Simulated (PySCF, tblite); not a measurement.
# C6H15BO2: geometry, infrared bands and NMR shifts

Aim: predict the infrared bands and NMR shifts of C6H15BO2 (`[BH3-][O+]1C[C@@H](C)[C@@H](OC)C1`).

Computed with tblite 0.8.0 and PySCF 2.14.0, with density-fitted response routines of our own, on a single molecule in the gas phase. Atoms are numbered from 0 throughout.

## (1) The molecule as given

24 atoms, charge 0, multiplicity 1; geometry from: force field or distance geometry start.

Bonds of the start (Å): B0–O1 1.52, O1–C2 1.40, C2–C3 1.54, C3–C4 1.52, C3–C5 1.54, C5–O6 1.42, O6–C7 1.41, C5–C8 1.54, C8–O1 1.41, B0–H9 1.19, B0–H10 1.19, B0–H11 1.18, C2–H12 1.11, C2–H13 1.11, C3–H14 1.12, C4–H15 1.11, C4–H16 1.11, C4–H17 1.11, C5–H18 1.12, C7–H19 1.12, C7–H20 1.12, C7–H21 1.12, C8–H22 1.12, C8–H23 1.12.

## (2) Optimising the geometry with GFN2-xTB

The job: settings as JSON, then the geometry in Å.

```
{"job": {"kind": "relax", "xc": "GFN2-xTB", "basis": "xTB"}, "charge": 0, "multiplicity": 1}
B      2.619000    -0.921500     0.940900
O      1.361900    -0.076400     1.006600
C      1.341900     0.878000    -0.017600
C     -0.124000     1.317600    -0.147900
C     -0.475400     1.823700    -1.535500
C     -0.905500     0.070900     0.313700
O     -1.609100    -0.524600    -0.760900
C     -2.671000    -1.301300    -0.257800
C      0.203400    -0.868600     0.832500
H      2.702700    -1.484900    -0.103100
H      2.599600    -1.731800     1.814600
H      3.567500    -0.232100     1.099200
H      1.678000     0.472600    -0.992000
H      1.968700     1.757200     0.244000
H     -0.308600     2.142900     0.589900
H      0.131400     2.726300    -1.763000
H     -0.272700     1.055800    -2.312500
H     -1.548900     2.102600    -1.583100
H     -1.573300     0.380200     1.161900
H     -2.316700    -2.075300     0.463600
H     -3.453600    -0.654500     0.214500
H     -3.154800    -1.831900    -1.111500
H     -0.106700    -1.300700     1.815700
H      0.334600    -1.704500     0.095500
```

The run is started by

```bash
$ OMP_NUM_THREADS=1 python probes_run.py task.json out
```

One launch serves the whole session: the jobs run in the order shown.

What it wrote:

```text
step      E/eV     max force
  0    -812.27871    1.925
  1    -812.46401    1.187
  2    -812.54872    0.504
  3    -812.57316    0.268
  4    -812.59136    0.241
  5    -812.60043    0.178
  6    -812.60590    0.158
  7    -812.60959    0.153
  8    -812.61310    0.157
  9    -812.61605    0.144
 10    -812.61807    0.099
 11    -812.61936    0.115
 12    -812.62054    0.114
 13    -812.62200    0.109
 14    -812.62382    0.129
 15    -812.62580    0.102
 16    -812.62757    0.111
 17    -812.62891    0.091
 18    -812.62991    0.070
 19    -812.63078    0.057
 20    -812.63163    0.078
 21    -812.63245    0.081
 22    -812.63323    0.073
 23    -812.63404    0.065
 24    -812.63490    0.057
 25    -812.63577    0.083
 26    -812.63653    0.096
 27    -812.63715    0.086
 28    -812.63774    0.066
 29    -812.63842    0.076
 30    -812.63918    0.081
 31    -812.63986    0.063
 32    -812.64037    0.042
 33    -812.64082    0.042
 34    -812.64137    0.056
 35    -812.64209    0.068
 36    -812.64294    0.078
 37    -812.64377    0.068
 38    -812.64453    0.052
 39    -812.64523    0.049
 40    -812.64579    0.048
 41    -812.64625    0.048
 42    -812.64669    0.042
 43    -812.64714    0.038
 44    -812.64758    0.051
 45    -812.64802    0.053
 46    -812.64851    0.052
 47    -812.64904    0.059
 48    -812.64957    0.056
 49    -812.65001    0.047
 50    -812.65037    0.053
 51    -812.65072    0.046
 52    -812.65106    0.031
 53    -812.65120    0.030
 54    -812.65130    0.026
 55    -812.65141    0.019
 56    -812.65152    0.019
 57    -812.65160    0.015
 58    -812.65164    0.013
 59    -812.65167    0.011
 60    -812.65170    0.011
 61    -812.65174    0.012
 62    -812.65177    0.013
 63    -812.65181    0.014
 64    -812.65185    0.014
 65    -812.65190    0.015
 66    -812.65195    0.016
 67    -812.65201    0.018
 68    -812.65207    0.018
 69    -812.65213    0.017
 70    -812.65219    0.019
 71    -812.65225    0.020
 72    -812.65233    0.018
 73    -812.65240    0.015
 74    -812.65245    0.015
 75    -812.65249    0.013
 76    -812.65253    0.013
 77    -812.65258    0.014
 78    -812.65264    0.018
 79    -812.65269    0.016
 80    -812.65274    0.015
 81    -812.65278    0.013
 82    -812.65282    0.015
 83    -812.65286    0.016
 84    -812.65290    0.017
 85    -812.65295    0.014
 86    -812.65301    0.013
 87    -812.65306    0.014
 88    -812.65311    0.014
 89    -812.65316    0.014
 90    -812.65322    0.015
 91    -812.65327    0.015
 92    -812.65331    0.015
 93    -812.65334    0.013
 94    -812.65338    0.011
 95    -812.65342    0.011
 96    -812.65345    0.011
 97    -812.65347    0.011
 98    -812.65350    0.010
 99    -812.65354    0.015
100    -812.65358    0.016
101    -812.65362    0.013
102    -812.65365    0.011
103    -812.65368    0.010
```

Hardware: 1 thread of Arm Neoverse V2, shared host.

Relaxation path: (not every step is listed)

| step | energy from step 0 (eV) | largest force (eV/Å) |
| --- | --- | --- |
| 0 | 0.0000 | 1.9247 |
| 1 | -0.1853 | 1.1871 |
| 2 | -0.2700 | 0.5038 |
| 3 | -0.2944 | 0.2682 |
| 4 | -0.3126 | 0.2412 |
| 5 | -0.3217 | 0.1784 |
| 6 | -0.3272 | 0.1582 |
| 7 | -0.3309 | 0.1530 |
| 8 | -0.3344 | 0.1572 |
| 17 | -0.3502 | 0.0906 |
| 26 | -0.3578 | 0.0956 |
| 35 | -0.3634 | 0.0680 |
| 44 | -0.3689 | 0.0512 |
| 53 | -0.3725 | 0.0300 |
| 62 | -0.3731 | 0.0129 |
| 71 | -0.3735 | 0.0205 |
| 80 | -0.3740 | 0.0147 |
| 89 | -0.3744 | 0.0145 |
| 98 | -0.3748 | 0.0105 |
| 99 | -0.3748 | 0.0149 |
| 100 | -0.3749 | 0.0158 |
| 101 | -0.3749 | 0.0132 |
| 102 | -0.3749 | 0.0107 |
| 103 | -0.3750 | 0.0105 |

Close pairs (by a distance rule), those that changed most:

| bond | before (Å) | after (Å) | change (Å) |
| --- | --- | --- | --- |
| B0–O1 | 1.516 | 1.639 | +0.123 |
| C3–H14 | 1.122 | 1.094 | -0.028 |
| C7–H21 | 1.116 | 1.088 | -0.028 |
| C8–H22 | 1.118 | 1.090 | -0.028 |
| C4–H16 | 1.111 | 1.086 | -0.025 |
| C8–H23 | 1.122 | 1.098 | -0.025 |
| C4–H17 | 1.110 | 1.086 | -0.024 |
| C4–H15 | 1.111 | 1.087 | -0.024 |

The end geometry stands in the next job.

## (3) Infrared spectrum with GFN2-xTB

The job: settings as JSON, then the geometry in Å.

```
{"job": {"kind": "ir", "xc": "GFN2-xTB", "basis": "xTB"}, "charge": 0, "multiplicity": 1}
B      2.698250    -0.995165     1.039526
O      1.351753    -0.065160     0.948688
C      1.323713     0.834160    -0.148667
C     -0.109860     1.371659    -0.153471
C     -0.543130     1.905708    -1.510087
C     -0.930232     0.150003     0.335664
O     -1.660581    -0.412245    -0.725838
C     -2.609073    -1.367944    -0.321666
C      0.151989    -0.815700     0.874076
H      2.731798    -1.636044     0.033177
H      2.525790    -1.647447     2.015785
H      3.581289    -0.210194     1.136387
H      1.543717     0.302494    -1.082878
H      2.084407     1.594831     0.024076
H     -0.196272     2.164717     0.595089
H      0.101367     2.731322    -1.801594
H     -0.484361     1.123309    -2.260537
H     -1.569698     2.257554    -1.465013
H     -1.627492     0.444815     1.135365
H     -2.137299    -2.246619     0.131226
H     -3.318831    -0.939325     0.396243
H     -3.140938    -1.667182    -1.221998
H     -0.052412    -1.212894     1.868497
H      0.274373    -1.644890     0.165506
```

What it wrote:

```text
mode    cm-1     km/mol
  1      30.9      2.30
  2      99.6      5.12
  3     114.9     10.95
  4     175.9      0.52
  5     184.8      2.18
  6     200.5      1.76
  7     216.3      5.61
  8     230.8      7.44
  9     319.1      3.42
 10     331.9      1.94
 11     367.7      8.58
 12     417.0     11.13
 13     453.2      5.33
 14     488.3      0.36
 15     633.6      4.99
 16     695.1     44.61
 17     845.9      7.27
 18     872.7     13.93
 19     897.0     40.05
 20     929.1     17.74
 21     947.4      4.18
 22     963.6     59.74
 23     987.4     20.97
 24    1017.5     12.94
 25    1033.8      5.28
 26    1086.3     79.76
 27    1106.4     11.40
 28    1116.7     73.66
 29    1134.1      2.79
 30    1138.3    131.91
 31    1143.3     70.36
 32    1158.1      1.02
 33    1165.5     11.30
 34    1191.0     19.73
 35    1221.3     16.88
 36    1241.1     42.83
 37    1246.0     32.61
 38    1257.4      4.16
 39    1273.0      0.47
 40    1293.7      2.82
 41    1303.7      4.45
 42    1326.6      0.86
 43    1336.9     12.81
 44    1405.1      2.56
 45    1409.4      2.42
 46    1457.9      4.68
 47    1468.1      6.05
 48    1470.7      1.63
 49    1480.5      4.04
 50    1488.6      6.91
 51    1492.9      4.84
 52    2428.8    238.17
 53    2499.8    223.06
 54    2511.7    197.50
 55    2850.1     49.54
 56    2908.2     45.82
 57    2914.4      5.85
 58    2915.5     34.17
 59    2934.4     46.69
 60    2952.2     48.33
 61    3001.0     15.44
 62    3011.7     13.92
 63    3035.6     12.79
 64    3041.9     31.04
 65    3057.0     20.90
 66    3065.5     13.36
```

Hardware: 1 thread of Arm Neoverse V2, shared host.

The strongest bands and the atoms that carry them (share of the mass-weighted mode):

| cm⁻¹ | km/mol | atoms |
| --- | --- | --- |
| 964 | 59.7 | C2 26 %, C8 23 %, O1 19 %, H13 10 % |
| 1086 | 79.8 | O6 18 %, C7 13 %, C2 12 %, O1 11 % |
| 1117 | 73.7 | O6 20 %, C7 13 % |
| 1138 | 131.9 | H9 19 %, H10 17 %, H11 14 % |
| 1143 | 70.4 | C3 14 %, H9 12 %, H11 11 % |
| 2429 | 238.2 | H9 92 % |
| 2500 | 223.1 | H10 90 % |
| 2512 | 197.5 | H11 91 % |

## (4) Nuclear shieldings: PBE0/pcSseg-1

Settings changed since step 3:

```diff
@@ -1,2 +1,2 @@
-{"job": {"kind": "ir", "xc": "GFN2-xTB", "basis": "xTB"}, "charge": 0, "multiplicity": 1}
+{"job": {"kind": "nmr", "xc": "PBE0", "basis": "pcSseg-1"}, "charge": 0, "multiplicity": 1}
 B      2.698250    -0.995165     1.039526
```

With the program's defaults for keys left out, this is: GIAO PBE0/pcSseg-1 NMR shielding, non-relativistic, gas phase.

What it wrote:

```text
coarse grid: 19080 points
cycle   1  E = -412.2123120980  dE =  1.088e+00  |g| = 6.455e-01  |ddm| = 4.113e+00
cycle   2  E = -412.1604057178  dE =  5.191e-02  |g| = 8.642e-01  |ddm| = 1.312e+00
cycle   3  E = -412.3002252406  dE = -1.398e-01  |g| = 1.093e-01  |ddm| = 8.113e-01
cycle   4  E = -412.3023871634  dE = -2.162e-03  |g| = 3.235e-02  |ddm| = 1.014e-01
cycle   5  E = -412.3026291533  dE = -2.420e-04  |g| = 8.654e-03  |ddm| = 3.065e-02
cycle   6  E = -412.3026432109  dE = -1.406e-05  |g| = 3.086e-03  |ddm| = 7.612e-03
cycle   7  E = -412.3026448803  dE = -1.669e-06  |g| = 7.653e-04  |ddm| = 2.229e-03
final grid: 181456 points
cycle   8  E = -412.3798363634  dE = -5.516e-05  |g| = 1.659e-02  |ddm| = 3.753e-02
cycle   9  E = -412.3797890030  dE =  4.736e-05  |g| = 2.364e-02  |ddm| = 2.315e-02
cycle  10  E = -412.3798878659  dE = -9.886e-05  |g| = 1.950e-03  |ddm| = 1.387e-02
cycle  11  E = -412.3798887605  dE = -8.946e-07  |g| = 2.085e-04  |ddm| = 1.860e-03
cycle  12  E = -412.3798887677  dE = -7.206e-09  |g| = 1.082e-04  |ddm| = 2.586e-04
cycle  13  E = -412.3798887699  dE = -2.236e-09  |g| = 3.227e-05  |ddm| = 9.467e-05
cycle  14  E = -412.3798887701  dE = -1.845e-10  |g| = 7.391e-06  |ddm| = 3.253e-05
converged SCF energy = -412.3798887701

GIAO shielding tensors (ppm)
atom      isotropic    diamagn.    paramagn.     s11        s22        s33       span
  0 B      102.774     187.445     -84.670     73.414     79.639    155.271     81.857
  1 O      282.018     401.270    -119.252    200.442    303.074    342.537    142.095
  2 C      102.167     250.069    -147.902     57.128     90.151    159.222    102.094
  3 C      144.921     250.434    -105.513    119.383    154.980    160.399     41.015
  4 C      175.553     245.404     -69.850    167.819    174.883    183.958     16.139
  5 C      103.018     250.598    -147.580     75.859     95.107    138.088     62.229
  6 O      294.216     399.013    -104.797    253.716    295.292    333.638     79.922
  7 C      126.733     244.160    -117.427     93.392    103.422    183.386     89.994
  8 C      100.590     250.969    -150.379     60.292     92.578    148.901     88.609
  9 H       28.915      30.353      -1.438     25.066     26.484     35.194     10.128
 10 H       28.647      29.916      -1.269     25.146     25.949     34.845      9.699
 11 H       28.650      29.946      -1.296     25.190     25.944     34.816      9.625
 12 H       28.422      32.533      -4.111     23.896     29.801     31.569      7.673
 13 H       27.461      31.307      -3.846     22.934     27.530     31.918      8.984
 14 H       29.296      32.752      -3.456     26.207     26.658     35.022      8.815
 15 H       30.886      28.620       2.266     25.703     28.541     38.414     12.711
 16 H       30.579      30.536       0.043     25.997     29.953     35.788      9.791
 17 H       30.585      29.322       1.263     25.752     28.166     37.837     12.085
 18 H       27.956      34.169      -6.213     25.254     27.102     31.512      6.257
 19 H       28.535      29.867      -1.332     23.822     26.763     35.020     11.199
 20 H       28.617      28.780      -0.163     24.640     26.053     35.158     10.518
 21 H       27.856      28.243      -0.387     23.540     25.212     34.816     11.276
 22 H       27.093      32.130      -5.037     22.445     27.699     31.135      8.689
 23 H       28.083      32.992      -4.909     22.946     29.932     31.371      8.424
```

It took 59 s on 1 thread of Arm Neoverse V2, shared host; peak memory 1 GiB.

Shifts follow as δ = σ(reference) − σ, with reference shieldings (ppm) from runs at the same level and on the same kind of geometry: 1H TMS 31.72, 13C TMS 186.9, 17O H2O 336.1, 11B BF3·OEt2 100.1. The references are single molecules in the gas phase, so shifts against H2O, NH3, PH3, H3PO4 or CFCl3 are not on the usual liquid scales and can be off by tens of ppm. Atoms listed in one row are averaged.

| atoms | environment | σ (ppm) | δ (ppm) | δ scaled to CDCl3 |
| --- | --- | --- | --- | --- |
| C8 | sp3 CH2 bonded to O | 100.6 | 86.3 | 82.3 |
| C2 | sp3 CH2 bonded to O | 102.2 | 84.8 | 80.8 |
| C5 | sp3 CH bonded to O | 103.0 | 83.9 | 80.0 |
| C7 | methyl carbon bonded to O | 126.7 | 60.2 | 56.8 |
| C3 | sp3 CH in a ring | 144.9 | 42.0 | 39.1 |
| C4 | methyl carbon | 175.6 | 11.4 | 9.2 |
| H22 | hydrogen on an sp3 CH2 bonded to O | 27.09 | 4.62 | 4.46 |
| H13 | hydrogen on an sp3 CH2 bonded to O | 27.46 | 4.26 | 4.12 |
| H18 | hydrogen on an sp3 CH bonded to O | 27.96 | 3.76 | 3.65 |
| H23 | hydrogen on an sp3 CH2 bonded to O | 28.08 | 3.63 | 3.53 |
| H19, H20, H21 | hydrogen on a methyl carbon bonded to O | 28.34 | 3.38 | 3.29 |
| H12 | hydrogen on an sp3 CH2 bonded to O | 28.42 | 3.29 | 3.21 |
| H9, H10, H11 | hydrogen on a boron bonded to O | 28.74 | 2.98 | – |
| H14 | hydrogen on an sp3 CH in a ring | 29.30 | 2.42 | 2.39 |
| H15, H16, H17 | hydrogen on a methyl carbon | 30.68 | 1.03 | 1.08 |
| B0 | boron bonded to O, 3 H | 102.8 | -2.7 | – |
| O1 | donor oxygen of a Lewis adduct | 282.0 | 54.1 | – |
| O6 | ether oxygen | 294.2 | 41.9 | – |

The scaled column applies a straight-line fit of computed shieldings to shifts measured in CDCl3 (root-mean-square error 0.16 ppm for H, 1.9 ppm for C).

The run also stored atomic charges by several schemes (e):

| atoms | Mulliken | IAO | Hirshfeld | ESP fit |
| --- | --- | --- | --- | --- |
| B0 | 0.01 | -0.31 | -0.07 | -0.02 |
| O1 | -0.54 | -0.17 | 0.02 | -0.05 |
| C2 | 0.15 | -0.06 | 0.03 | -0.20 |
| C3 | -0.35 | -0.12 | -0.03 | 0.21 |
| C4 | -0.18 | -0.42 | -0.12 | -0.52 |
| C5 | 0.03 | 0.07 | 0.05 | 0.26 |
| O6 | -0.51 | -0.39 | -0.12 | -0.29 |
| C7 | -0.02 | -0.20 | -0.04 | -0.25 |
| C8 | 0.14 | -0.09 | 0.02 | -0.26 |

Mayer bond orders: B0–O1 0.45, O1–C2 0.81, C2–C3 1.00, C3–C4 1.05, C3–C5 0.96, C5–O6 0.92, O6–C7 0.93, C5–C8 1.00, C8–O1 0.82.

Ring of atoms O1, C2, C3, C5, C8: NICS(0) -7.2, NICS(1) -3.7, NICS(1)zz -3.3 ppm (means of both faces).

The fields below are evaluated on a grid from the run's orbitals.

Frontier orbitals at PBE0/pcSseg-1, with the share of their density that lies nearest to each atom:

| orbital | energy (eV) | lies on |
| --- | --- | --- |
| HOMO | -7.77 | H9, H11 about 29 % each; B0 14 %; O6 9 % |
| LUMO | 0.82 | H14, H18 about 17 % each; H22 10 %; H13, H20 about 7 % each |

ELF in a plane through or near 8 of the atoms.

Values, 10 rows by 14 columns:
```
0.00 0.00 0.00 0.00 0.00 0.00 0.00 0.00 0.00 0.00 0.00 0.00 0.00 0.00
0.00 0.00 0.00 0.00 0.00 0.00 0.00 0.00 0.00 0.00 0.00 0.00 0.00 0.00
0.00 0.00 0.00 0.22 0.16 0.00 0.00 0.00 0.61 0.90 0.03 0.00 0.00 0.00
0.00 0.00 0.14 0.97 0.92 0.02 0.49 0.16 0.62 0.97 0.35 0.07 0.00 0.00
0.00 0.04 0.57 0.25 0.36 0.39 0.60 0.47 0.50 0.83 0.38 0.09 0.00 0.00
0.00 0.23 1.00 0.99 0.14 0.59 0.26 0.30 0.33 0.88 0.32 0.00 0.00 0.00
0.00 0.00 0.05 0.01 0.75 0.87 0.50 0.73 0.55 0.54 0.14 0.00 0.00 0.00
0.00 0.00 0.00 0.00 0.36 0.36 0.02 0.94 0.60 0.96 0.76 0.00 0.00 0.00
0.00 0.00 0.00 0.00 0.00 0.00 0.09 0.99 0.86 0.03 0.00 0.00 0.00 0.00
0.00 0.00 0.00 0.00 0.00 0.00 0.00 0.00 0.00 0.00 0.00 0.00 0.00 0.00
```
The map spans 12.7 Å across and 11.6 Å up, centred on the molecule. Atoms in the plane (x, y in Å): B0 (-2.9, 0.8), C2 (-1.2, -1.0), C4 (1.1, -2.2), O6 (1.8, 0.3), C7 (2.5, 1.5), H11 (-3.8, 0.0), H15 (0.6, -3.2), H19 (1.9, 2.4).

On the surface of density 0.002 e/bohr³ the electrostatic potential runs from -1.52 to 1.19 V.

## (5) What came out

```
                                                              quantity                                                     value
                             strongest single infrared mode (GFN2-xTB)                                     2429 cm⁻¹, 238 km/mol
                                          zero-point energy (GFN2-xTB)                                            128.7 kcal/mol
                                13C shifts against TMS (PBE0/pcSseg-1)                    86.3, 84.8, 83.9, 60.2, 42.0, 11.4 ppm
1H shifts against TMS (PBE0/pcSseg-1, means over atoms taken as alike)  4.62, 4.26, 3.76, 3.63, 3.38, 3.29, 2.98, 2.42, 1.03 ppm
                           11B shifts against BF3·OEt2 (PBE0/pcSseg-1)                                                  -2.7 ppm
                                17O shifts against H2O (PBE0/pcSseg-1)                                            54.1, 41.9 ppm
                                 surface potential, least and greatest                                        -1.52 V and 1.19 V
```

In words: Over 103 steps the energy fell by 0.375 eV; of the close pairs, B0–O1 changed most, 1.516 to 1.639 Å. All 66 modes are real, so the xTB geometry is a minimum. The strongest single mode, at 2429 cm⁻¹, moves mainly H9. Unscaled tight-binding wavenumbers are off by several per cent, some by more. Its intensities can rank the bands wrongly. At PBE0/pcSseg-1: Shielding is most anisotropic at O1 (span 142 ppm, paramagnetic term -119 ppm).
